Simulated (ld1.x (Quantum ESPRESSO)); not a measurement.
# Pseudopotential generation for Ce: TM, PBEsol, part 2 of 2

Task: generate the file, and judge it by its errors in other configurations, its logarithmic derivatives, its ghosts and its cutoff.

ld1.x (Quantum ESPRESSO) 7.5; PBEsol, scalar-relativistic. The steps go on from the part before.

## (3) Testing the new file in other configurations

The input, Ce.test.in:

```
 &input
   title='Ce', zed=58., rel=1, dft='PBESOL', iswitch=2,
   config='[Xe] 4f1 5d1 6s1.5 6p0'
 /
 &test
   file_pseudo='Ce.UPF', nconf=8,
   configts(1)='4f1 5d1 6s1.5 6p0',
   configts(2)='4f1 5d1 6s2 6p0',
   configts(3)='4f1 5d1 6s1 6p0',
   configts(4)='4f1 5d1 6s0 6p0',
   configts(5)='4f2 5d0 6s2 6p0',
   configts(6)='4f2 5d1 6s0 6p0',
   configts(7)='4f0 5d1 6s2 6p0',
   configts(8)='4f1 5d1 6s0 6p2'
 /
```

The run is started by

```sh
$ ld1.x < Ce.test.in > Ce.test.out
```

Ce.test.out, the pseudopotential blocks, each with the warnings that came before it:

```text
     Warning: convergence not achieved
     ---------------------- Testing the pseudopotential ----------------------

     Ce
     scalar relativistic calculation

     atomic number is 58.00   valence charge is  4.00
     dft =PBESOL   lsd =0 sic =0 latt =0  beta=0.20 tr2=1.0E-14
     mesh =1255 r(mesh) = 100.94310 xmin = -7.00 dx = 0.01250

     n l     nl             e AE (Ry)        e PS (Ry)    De AE-PS (Ry)
     4 3     4F   1( 1.00)       -0.60641       -0.60640       -0.00000
     3 2     5D   1( 1.00)       -0.42070       -0.42070        0.00000
     1 0     6S   1( 1.50)       -0.44719       -0.44719        0.00000
     2 1     6P   1( 0.00)       -0.24410       -0.24410       -0.00000

     eps = 4.8E-10  iter =201

     Etot =  -17714.018638 Ry,   -8857.009319 Ha, -241011.501569 eV
     Etotps =    -5.231155 Ry,      -2.615577 Ha,     -71.173486 eV

     Ekin =      20.085679 Ry,      10.042840 Ha,     273.279586 eV
     Encl =     -11.883549 Ry,      -5.941775 Ha,    -161.683925 eV
     Ehrt =       3.975661 Ry,       1.987831 Ha,      54.091630 eV
     Ecxc =      -1.504077 Ry,      -0.752039 Ha,     -20.464013 eV
     Epseu=     -15.904869 Ry,      -7.952434 Ha,    -216.396764 eV

     ---------------------- End of pseudopotential test ----------------------

     Warning: convergence not achieved
     ---------------------- Testing the pseudopotential ----------------------

     Ce
     scalar relativistic calculation

     atomic number is 58.00   valence charge is  4.00
     dft =PBESOL   lsd =0 sic =0 latt =0  beta=0.20 tr2=1.0E-14
     mesh =1255 r(mesh) = 100.94310 xmin = -7.00 dx = 0.01250

     n l     nl             e AE (Ry)        e PS (Ry)    De AE-PS (Ry)
     4 3     4F   1( 1.00)       -0.39859       -0.40743        0.00884  !
     3 2     5D   1( 1.00)       -0.22586       -0.22806        0.00220
     1 0     6S   1( 2.00)       -0.27709       -0.27749        0.00040
     2 1     6P   1( 0.00)       -0.09807       -0.09803       -0.00004

     eps = 4.9E-11  iter =201

     Etot =  -17714.199227 Ry,   -8857.099613 Ha, -241013.958600 eV
     Etotps =    -5.411909 Ry,      -2.705954 Ha,     -73.632767 eV
     dEtot_ae =      -0.180588 Ry
     dEtot_ps =      -0.180754 Ry,   Delta E=       0.000165 Ry

     Ekin =      20.082751 Ry,      10.041375 Ha,     273.239741 eV
     Encl =     -12.682123 Ry,      -6.341061 Ha,    -172.549070 eV
     Ehrt =       4.704234 Ry,       2.352117 Ha,      64.004368 eV
     Ecxc =      -1.639117 Ry,      -0.819558 Ha,     -22.301321 eV
     Epseu=     -15.877654 Ry,      -7.938827 Ha,    -216.026485 eV

     ---------------------- End of pseudopotential test ----------------------

     Warning: convergence not achieved
     ---------------------- Testing the pseudopotential ----------------------

     Ce
     scalar relativistic calculation

     atomic number is 58.00   valence charge is  4.00
     dft =PBESOL   lsd =0 sic =0 latt =0  beta=0.20 tr2=1.0E-14
     mesh =1255 r(mesh) = 100.94310 xmin = -7.00 dx = 0.01250

     n l     nl             e AE (Ry)        e PS (Ry)    De AE-PS (Ry)
     4 3     4F   1( 1.00)       -0.83377       -0.81837       -0.01540  !
     3 2     5D   1( 1.00)       -0.63096       -0.62550       -0.00546  !
     1 0     6S   1( 1.00)       -0.62599       -0.62425       -0.00173
     2 1     6P   1( 0.00)       -0.39981       -0.39906       -0.00075

     eps = 2.8E-11  iter =201

     Etot =  -17713.750676 Ry,   -8856.875338 Ha, -241007.855756 eV
     Etotps =    -4.963474 Ry,      -2.481737 Ha,     -67.531510 eV
     dEtot_ae =       0.267962 Ry
     dEtot_ps =       0.267680 Ry,   Delta E=       0.000282 Ry

     Ekin =      20.075375 Ry,      10.037688 Ha,     273.139394 eV
     Encl =     -11.028365 Ry,      -5.514183 Ha,    -150.048550 eV
     Ehrt =       3.297420 Ry,       1.648710 Ha,      44.863679 eV
     Ecxc =      -1.369477 Ry,      -0.684739 Ha,     -18.632684 eV
     Epseu=     -15.938427 Ry,      -7.969214 Ha,    -216.853348 eV

     ---------------------- End of pseudopotential test ----------------------

     Warning: n=1, l=0 expected 0 nodes, found 1
     ---------------------- Testing the pseudopotential ----------------------

     Ce
     scalar relativistic calculation

     atomic number is 58.00   valence charge is  4.00
     dft =PBESOL   lsd =0 sic =0 latt =0  beta=0.20 tr2=1.0E-14
     mesh =1255 r(mesh) = 100.94310 xmin = -7.00 dx = 0.01250

     n l     nl             e AE (Ry)        e PS (Ry)    De AE-PS (Ry)
     4 3     4F   1( 1.00)       -1.33911       -1.33658       -0.00253
     3 2     5D   1( 1.00)       -1.08906       -1.08088       -0.00818  !
     1 0     6S   1( 0.00)       -1.00138       -1.00138        0.00000
     2 1     6P   1( 0.00)       -0.72863       -0.71821       -0.01042  !

     eps = 7.0E-16  iter =  9

     Etot =  -17712.939444 Ry,   -8856.469722 Ha, -240996.818376 eV
     Etotps =    -4.156484 Ry,      -2.078242 Ha,     -56.551839 eV
     dEtot_ae =       1.079195 Ry
     dEtot_ps =       1.074671 Ry,   Delta E=       0.004524 Ry

     Ekin =      20.249217 Ry,      10.124609 Ha,     275.504634 eV
     Encl =      -8.927849 Ry,      -4.463925 Ha,    -121.469580 eV
     Ehrt =       2.055808 Ry,       1.027904 Ha,      27.970694 eV
     Ecxc =      -1.093906 Ry,      -0.546953 Ha,     -14.883352 eV
     Epseu=     -16.439753 Ry,      -8.219876 Ha,    -223.674234 eV

     ---------------------- End of pseudopotential test ----------------------

     BEWARE! Errors in PS-KS equations
     Warning: n=2, l=1 expected 0 nodes, found 2
     Warning: n=3, l=2 expected 0 nodes, found 1
     Warning: n=4, l=3 expected 0 nodes, found 1
     ---------------------- Testing the pseudopotential ----------------------

     Ce
     scalar relativistic calculation

     atomic number is 58.00   valence charge is  4.00
     dft =PBESOL   lsd =0 sic =0 latt =0  beta=0.20 tr2=1.0E-14
     mesh =1255 r(mesh) = 100.94310 xmin = -7.00 dx = 0.01250

     n l     nl             e AE (Ry)        e PS (Ry)    De AE-PS (Ry)
     4 3     4F   1( 2.00)       -0.04810       -0.00039       -0.04771  !
     3 2     5D   1( 0.00)       -0.15630       -0.15630        0.00000
     1 0     6S   1( 2.00)       -0.25279       -0.25279        0.00000
     2 1     6P   1( 0.00)       -0.09150       -0.09150        0.00000

     eps = 3.7E-15  iter = 16

     Etot =  -17714.224014 Ry,   -8857.112007 Ha, -241014.295844 eV
     Etotps =    -0.506356 Ry,      -0.253178 Ha,      -6.889318 eV
     dEtot_ae =      -0.205375 Ry
     dEtot_ps =       4.724799 Ry,   Delta E=      -4.930175 Ry

     Ekin =      -0.506356 Ry,      -0.253178 Ha,      -6.889318 eV
     Encl =       0.000000 Ry,       0.000000 Ha,       0.000000 eV
     Ehrt =       0.000000 Ry,       0.000000 Ha,       0.000000 eV
     Ecxc =       0.000000 Ry,       0.000000 Ha,       0.000000 eV

     ---------------------- End of pseudopotential test ----------------------

     ---------------------- Testing the pseudopotential ----------------------

     Ce
     scalar relativistic calculation

     atomic number is 58.00   valence charge is  4.00
     dft =PBESOL   lsd =0 sic =0 latt =0  beta=0.20 tr2=1.0E-14
     mesh =1255 r(mesh) = 100.94310 xmin = -7.00 dx = 0.01250

     n l     nl             e AE (Ry)        e PS (Ry)    De AE-PS (Ry)
     4 3     4F   1( 2.00)       -0.33635       -0.25086       -0.08549  !
     3 2     5D   1( 1.00)       -0.44976       -0.42301       -0.02676  !
     1 0     6S   1( 0.00)       -0.51722       -0.51722        0.00000
     2 1     6P   1( 0.00)       -0.32375       -0.33507        0.01132  !

     eps = 2.9E-17  iter = 12

     Etot =  -17713.751980 Ry,   -8856.875990 Ha, -241007.873503 eV
     Etotps =    -4.911928 Ry,      -2.455964 Ha,     -66.830190 eV
     dEtot_ae =       0.266658 Ry
     dEtot_ps =       0.319226 Ry,   Delta E=      -0.052568 Ry

     Ekin =      33.431543 Ry,      16.715771 Ha,     454.859313 eV
     Encl =     -13.115135 Ry,      -6.557567 Ha,    -178.440496 eV
     Ehrt =       4.527216 Ry,       2.263608 Ha,      61.595911 eV
     Ecxc =      -1.852191 Ry,      -0.926095 Ha,     -25.200338 eV
     Epseu=     -27.903362 Ry,     -13.951681 Ha,    -379.644580 eV

     ---------------------- End of pseudopotential test ----------------------

     BEWARE! Errors in PS-KS equations
     ---------------------- Testing the pseudopotential ----------------------

     Ce
     scalar relativistic calculation

     atomic number is 58.00   valence charge is  4.00
     dft =PBESOL   lsd =0 sic =0 latt =0  beta=0.20 tr2=1.0E-14
     mesh =1255 r(mesh) = 100.94310 xmin = -7.00 dx = 0.01250

     n l     nl             e AE (Ry)        e PS (Ry)    De AE-PS (Ry)
     4 3     4F   1( 0.00)       -1.47260       -1.47260        0.00000
     3 2     5D   1( 1.00)       -0.84097       -1.10781        0.26683  !
     1 0     6S   1( 2.00)       -0.73035       -0.73035        0.00000
     2 1     6P   1( 0.00)       -0.46901       -0.46901        0.00000

     eps = 5.3E-28  iter =  6

     Etot =  -17713.281673 Ry,   -8856.640837 Ha, -241001.474649 eV
     Etotps =    -2.568510 Ry,      -1.284255 Ha,     -34.946364 eV
     dEtot_ae =       0.736965 Ry
     dEtot_ps =       2.662644 Ry,   Delta E=      -1.925679 Ry

     Ekin =      -2.568510 Ry,      -1.284255 Ha,     -34.946364 eV
     Encl =       0.000000 Ry,       0.000000 Ha,       0.000000 eV
     Ehrt =       0.000000 Ry,       0.000000 Ha,       0.000000 eV
     Ecxc =       0.000000 Ry,       0.000000 Ha,       0.000000 eV

     ---------------------- End of pseudopotential test ----------------------

     ---------------------- Testing the pseudopotential ----------------------

     Ce
     scalar relativistic calculation

     atomic number is 58.00   valence charge is  4.00
     dft =PBESOL   lsd =0 sic =0 latt =0  beta=0.20 tr2=1.0E-14
     mesh =1255 r(mesh) = 100.94310 xmin = -7.00 dx = 0.01250

     n l     nl             e AE (Ry)        e PS (Ry)    De AE-PS (Ry)
     4 3     4F   1( 1.00)       -0.55973       -0.57258        0.01286  !
     3 2     5D   1( 1.00)       -0.35132       -0.35181        0.00049
     1 0     6S   1( 0.00)       -0.36129       -0.36057       -0.00072
     2 1     6P   1( 2.00)       -0.16925       -0.16827       -0.00099

     eps = 1.8E-16  iter = 10

     Etot =  -17713.828160 Ry,   -8856.914080 Ha, -241008.909977 eV
     Etotps =    -5.040658 Ry,      -2.520329 Ha,     -68.581652 eV
     dEtot_ae =       0.190478 Ry
     dEtot_ps =       0.190496 Ry,   Delta E=      -0.000018 Ry

     Ekin =      20.359365 Ry,      10.179683 Ha,     277.003276 eV
     Encl =     -11.990577 Ry,      -5.995288 Ha,    -163.140107 eV
     Ehrt =       4.226231 Ry,       2.113115 Ha,      57.500796 eV
     Ecxc =      -1.514582 Ry,      -0.757291 Ha,     -20.606932 eV
     Epseu=     -16.121096 Ry,      -8.060548 Ha,    -219.338685 eV

     ---------------------- End of pseudopotential test ----------------------
```

2 tests gave no usable energy difference (4f2 5d0 6s2 6p0; 4f0 5d1 6s2 6p0).

Energies count from the reference configuration 4f1 5d1 6s1.5 6p0; the error is all-electron less pseudo. A star marks tests that logged a warning.

```tsv
valence configuration	charge	ΔE all-electron (eV)	error AE − PS (meV)
4f1 5d1 6s2 6p0 *	0	-2.457	+2.2
4f1 5d1 6s1 6p0 *	+1	3.646	+3.8
4f1 5d1 6s0 6p0 *	+2	14.683	+62
4f2 5d1 6s0 6p0	+1	3.628	-715
4f1 5d1 6s0 6p2	0	2.592	-0.2
```

## (4) Scattering by logarithmic derivatives

Taken from the files of the generation run. The phase is arctan(r·u′/u) with u = r·R, unwrapped, with energies in Ry. A pole is an energy at which the radial function vanishes at the test radius. The pseudo phase is shifted by a multiple of π to meet the all-electron one at the reference energy. Levels narrower than the energy grid can be missing from the poles. The last column is the largest difference on the grid between −1 and +1 Ry.

```tsv
channel	radius (bohr)	reference (Ry)	poles AE	poles PS	window around the reference with phases within 0.05 rad (Ry)	largest difference near zero (rad)
s	4.09	-0.45	0.40, 4.22	-0.31, 0.48, 3.54	below -0.4	3.122
p	4.09	-0.24	-1.90, 1.09	0.35, 1.70	-1.8 to -0.1	2.921
d	4.09	-0.42	-0.22, 2.41	-0.21, 2.57	below 0.6	0.156
f	4.09	-0.61	-0.60, 1.48, 4.43	-0.60, 1.85	below 0.2	0.466
```

Phases (rad) along the scan:

```
E (Ry)    s AE    s PS    d AE    d PS
 -3.00   1.414   1.408   1.421   1.421
 -2.52   1.390   1.387   1.405   1.405
 -2.04   1.358   1.354   1.383   1.383
 -1.56   1.302   1.297   1.346   1.347
 -1.08   1.167   1.158   1.269   1.269
 -0.60   0.368   0.350   0.740   0.742
 -0.12  -1.324  -4.430  -1.649  -1.647
  0.36  -1.561  -4.682  -1.907  -1.896
  0.84  -1.668  -4.789  -2.828  -2.672
  1.32  -1.789  -4.903  -4.364  -4.305
  1.80  -2.130  -5.241  -4.602  -4.578
  2.28  -3.972  -7.306  -4.694  -4.675
  2.76  -4.492  -7.710  -4.756  -4.735
  3.24  -4.613  -7.813  -4.824  -4.790
  3.72  -4.671  -7.876  -4.944  -4.865
  4.20  -4.711  -7.941  -5.518  -5.048
  4.68  -4.745  -8.065  -7.436  -6.467
```

## (5) Cutoff and ghost test in a Bessel basis

A separate test, outside the generator: the pseudo-atom's Hamiltonian at the reference potential is diagonalised in spherical Bessel functions j_l(qr) that vanish at 20 bohr, with q² up to the cutoff.

All-electron valence levels (Ry): 6s -0.4472, 6p -0.2441, 5d -0.4207, 4f -0.6064. The lowest levels of each channel (Ry) by cutoff; the last column sums, over occupied levels, occupation times the distance from the level at 400 Ry. A positive value at high cutoff is not a bound level.

| cutoff (Ry) | s #1 | p #1 | d #1 | f #1 | Σ f·Δε (mRy) |
| --- | --- | --- | --- | --- | --- |
| 8 | -0.4467 | -0.2440 | -0.3978 | 0.0109 | 640.9 |
| 12 | -0.4469 | -0.2440 | -0.4190 | 0.0109 | 619.5 |
| 21 | -0.4471 | -0.2441 | -0.4207 | 0.0109 | 617.4 |
| 30 | -0.4472 | -0.2441 | -0.4207 | 0.0109 | 617.3 |
| 45 | -0.4472 | -0.2441 | -0.4207 | 0.0108 | 617.2 |
| 55 | -0.4472 | -0.2441 | -0.4207 | 0.0105 | 616.9 |
| 80 | -0.4472 | -0.2441 | -0.4207 | -0.3115 | 294.9 |
| 100 | -0.4472 | -0.2441 | -0.4207 | -0.5562 | 50.2 |
| 120 | -0.4472 | -0.2441 | -0.4207 | -0.5995 | 7.0 |
| 140 | -0.4472 | -0.2441 | -0.4207 | -0.6055 | 1.0 |
| 180 | -0.4472 | -0.2441 | -0.4207 | -0.6061 | 0.3 |
| 400 | -0.4472 | -0.2441 | -0.4207 | -0.6064 | 0.0 |

The sum stays within 10 mRy from 120 Ry and within 1 mRy from 140 Ry. The sum leaves out empty levels, which can need more. Ghost test: no level below the all-electron spectrum of its channel (s, p, d, f tested).

## (6) Outcome

What follows sums up all 2 parts.

```
                                                quantity                                                                     value
               cutoffs for 10 and 1 mRy, occupied levels                                                         120 Ry and 140 Ry
                                            bound ghosts  none below the valence levels; a pole at negative energy in s is suspect
                            largest test error (AE − PS)                          -715 meV, for 4f2 5d1 6s0 6p0 (2 tests unsolved)
largest phase difference near zero energy, channels read                                                                 3.122 rad
```

In words: The worst unpolarised test, 4f2 5d1 6s0 6p0, is off by 715 meV on 3.6 eV; by total energies transferability rates as poor. Of the tests 2 gave no usable energy difference, which is a warning in itself. It counts as hard, with 120 Ry needed at the looser tolerance. The slowest occupied level is 4f: taken alone it needs 140 Ry to come within 1 mRy, against 15 Ry for 5d. The ghost test, which looks below the valence levels, finds nothing, but the pseudo curve has an extra pole at negative energy (s at -0.31 Ry): a spurious bound state among the atom's levels is likely, and the file can't be cleared. Of the channels read, s scatters worst near zero energy, by up to 3.12 rad. A step near π is an extra or missing state, not a misfit of shape. The pseudo curves have poles with no partner nearby in the atom's: s at -0.31 Ry, p at 0.35 Ry. At positive energy that is a spurious or a displaced resonance. These are tests on the free atom; a crystal test is still owed.

Time and hardware: the run behind this took 3.5 s on one thread of Arm Neoverse V1. The machine was shared with other jobs.
